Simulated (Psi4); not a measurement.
# BHLYP/def2-SVPD run of ZnH2S (SMILES [SH][ZnH])

Aim: the energy change on altering one bond length of ZnH2S at BHLYP/def2-SVPD, from 2 runs. 

Program for the calculation: Psi4 1.11.

2 further runs of the same task are left out: 1 that didn't finish, 1 set aside as unsound or not needed.

**1. The system as given**

The species is ZnH2S (4 atoms), meant as a singlet with charge 0. SMILES: `[SH][ZnH]`. Geometry: relaxed at PBE0-D4/def2-TZVP.

Bond lengths: S1–Zn2 2.172 Å, S1–H3 1.345 Å, Zn2–H4 1.532 Å. Angles: S1–Zn2–H4 179.1°, Zn2–S1–H3 92.7°.

**2. Energy and gradient at BHLYP/def2-SVPD**

File input.dat:

```
memory 1.6 GB

molecule molecule1 {
  S     -0.14909939    -2.77562973     0.58373640
  Zn    -0.64364072     1.06504964    -0.77856716
  H      1.92581989    -2.16335847     1.91769407
  H     -1.02801101     3.75998807    -1.76122475
  units bohr
  symmetry c1
}

set basis def2-SVPD
set puream true
set e_convergence 1e-09
set d_convergence 1e-08
set scf_type pk
set dft_radial_points 99
set dft_spherical_points 590

gradient("bhhlyp")
```

Launch:

```console
$ psi4 -i input.dat -o output.dat -n 1
```

output.dat:

```text
[...]
  Running in c1 symmetry.
[...]
  Nuclear repulsion =  142.095423634156958
[...]
  Multiplicity = 1
[...]
  Nalpha       = 24
  Nbeta        = 24
[...]
    Number of basis functions: 77
[...]
   @RKS iter   1: -2176.51177661229303   -1.67993e+00   2.94049e-02 ADIIS/DIIS
[...]
   @RKS iter  12: -2178.39780030316615   -4.77485e-11   5.90332e-09 DIIS
[...]
    Orbital Energies [Eh]
    ---------------------
    Doubly Occupied:
       1A   -349.623685     2A    -90.018511     3A    -43.090468
       4A    -37.925639     5A    -37.925191     6A    -37.923279
       7A     -8.321528     8A     -6.183743     9A     -6.181305
      10A     -6.178219    11A     -5.182054    12A     -3.504589
      13A     -3.503282    14A     -3.501883    15A     -0.809530
      16A     -0.655665    17A     -0.654201    18A     -0.653825
      19A     -0.652121    20A     -0.651937    21A     -0.455879
      22A     -0.401370    23A     -0.344325    24A     -0.307193
[...]
  @RKS Final Energy: -2178.39780030316615
   => Energetics <=
    Nuclear Repulsion Energy =            142.0954236341569583
    One-Electron Energy =               -3316.2921835140996336
    Two-Electron Energy =                1045.6995368161724400
    DFT Exchange-Correlation Energy =     -49.9005772393956164
    Empirical Dispersion Energy =           0.0000000000000000
    VV10 Nonlocal Energy =                  0.0000000000000000
    Total Energy =                      -2178.3978003031661501
[...]
 Multipole Moments:
 ------------------------------------------------------------------------------------
     Multipole            Electronic (a.u.)      Nuclear  (a.u.)        Total (a.u.)
 ------------------------------------------------------------------------------------
 L = 1.  Multiply by 2.5417464519 to convert [e a0] to [Debye]
 Dipole X            :         -1.1121977            1.2672240            0.1550263
 Dipole Y            :          2.0180323           -1.5254822            0.4925501
 Dipole Z            :         -1.3297848            1.3123578           -0.0174270
 Magnitude           :                                                    0.5166647
[...]
  -Total Gradient:
     Atom            X                  Y                   Z
    ------   -----------------  -----------------  -----------------
       1       -0.001653173074     0.006168811357    -0.002805917258
       2        0.001593960059    -0.006911335461     0.002956745344
       3        0.000115479998     0.001035201208    -0.000188010065
       4       -0.000056581515    -0.000292898163     0.000037013326
[...]
```

Run time: 15 s. Hardware: 1 thread of Intel Xeon Platinum 8259CL at 2.50GHz (Skylake/Cascade Lake), shared host; peak memory 0.69 GiB.

**3. The distorted shape: the energy at BHLYP/def2-SVPD**

File h2szn.xyz:

```xyz
4
H2SZn
S     -0.957300    -1.728000    -0.255820
Zn    -1.219000     0.304400    -0.976720
H      1.019100    -1.144800     1.014800
H     -1.422400     1.730500    -1.496720
```

File run_ase.py:

```python
import numpy as np
from ase.calculators.psi4 import Psi4
from ase.io import read

mol = read('h2szn.xyz')
calc = Psi4(atoms=mol, method='bhhlyp', basis='def2-SVPD', memory='1600MB', num_threads=1, charge=0, multiplicity=1, label='h2szn', reference='rks')
calc.psi4.set_options({'puream': True, 'e_convergence': 1e-09, 'd_convergence': 1e-08, 'scf_type': 'pk', 'dft_radial_points': 99, 'dft_spherical_points': 590})
mol.calc = calc

print(f'energy: {mol.get_potential_energy():.6f} eV')
```

Launch:

```console
$ python run_ase.py
```

h2szn.dat:

```text
[...]
  Running in c1 symmetry.
[...]
  Nuclear repulsion =  137.966004794112678
[...]
  Multiplicity = 1
[...]
  Nalpha       = 24
  Nbeta        = 24
[...]
    Number of basis functions: 77
[...]
   @RKS iter   1: -2176.13115607212740   -1.61013e+00   2.98946e-02 DIIS/ADIIS
[...]
   @RKS iter  14: -2178.25780614443511   -2.27374e-12   1.80305e-09 DIIS
[...]
    Orbital Energies [Eh]
    ---------------------
    Doubly Occupied:
       1A   -349.625326     2A    -90.054423     3A    -43.092026
       4A    -37.927208     5A    -37.926711     6A    -37.924913
       7A     -8.352213     8A     -6.216274     9A     -6.210739
      10A     -6.207467    11A     -5.183579    12A     -3.505938
      13A     -3.504810    14A     -3.503628    15A     -0.775611
      16A     -0.655534    17A     -0.655516    18A     -0.653989
      19A     -0.653850    20A     -0.650315    21A     -0.405897
      22A     -0.351690    23A     -0.344619    24A     -0.312868
[...]
  @RKS Final Energy: -2178.25780614443511
   => Energetics <=
    Nuclear Repulsion Energy =            137.9660047941126777
    One-Electron Energy =               -3307.7217074370337286
    Two-Electron Energy =                1041.3117534616717421
    DFT Exchange-Correlation Energy =     -49.8138569631855432
    Empirical Dispersion Energy =           0.0000000000000000
    VV10 Nonlocal Energy =                  0.0000000000000000
    Total Energy =                      -2178.2578061444351079
[...]
 Multipole Moments:
 ------------------------------------------------------------------------------------
     Multipole            Electronic (a.u.)      Nuclear  (a.u.)        Total (a.u.)
 ------------------------------------------------------------------------------------
 L = 1.  Multiply by 2.5417464519 to convert [e a0] to [Debye]
 Dipole X            :         -2.0610493            2.1070721            0.0460228
 Dipole Y            :          1.7301266           -1.2776581            0.4524685
 Dipole Z            :         -1.9377240            1.8522930           -0.0854310
 Magnitude           :                                                    0.4627573
[...]
```

Standard output:

```text
energy: -59273.414024 eV
```

Wall time 11 s (1 thread of Intel Xeon Platinum 8259CL at 2.50GHz (Skylake/Cascade Lake), shared host); peak memory 0.71 GiB.

**4. Outcome**

Level: BHLYP/def2-SVPD.

| quantity | value |
| --- | --- |
| first shape: total energy | -2178.39780 Eh |
| first shape: dipole moment | 1.31 D |
| first shape: HOMO energy | -8.36 eV |
| first shape: LUMO energy | -0.20 eV |
| first shape: HOMO–LUMO gap | 8.16 eV |
| first shape: largest force on an atom | 0.395 eV/Å |
| distorted shape: total energy | -2178.25781 Eh |
| distorted shape: dipole moment | 1.18 D |
| distorted shape: HOMO energy | -8.51 eV |
| distorted shape: LUMO energy | -3.50 eV |
| distorted shape: HOMO–LUMO gap | 5.01 eV |
| energy change with the S1–H3 bond stretched from 1.345 to 2.421 Å | 3.809 eV |

What this shows: With the S1–H3 bond stretched from 1.345 to 2.421 Å the energy rises by 3.81 eV (368 kJ/mol). The first shape isn't relaxed at this level, so the change isn't measured from a minimum. A restricted reference can't describe the breaking bond well at this length. The largest force (first shape) is 0.40 eV/Å: the shape isn't a stationary point for this species at this level.
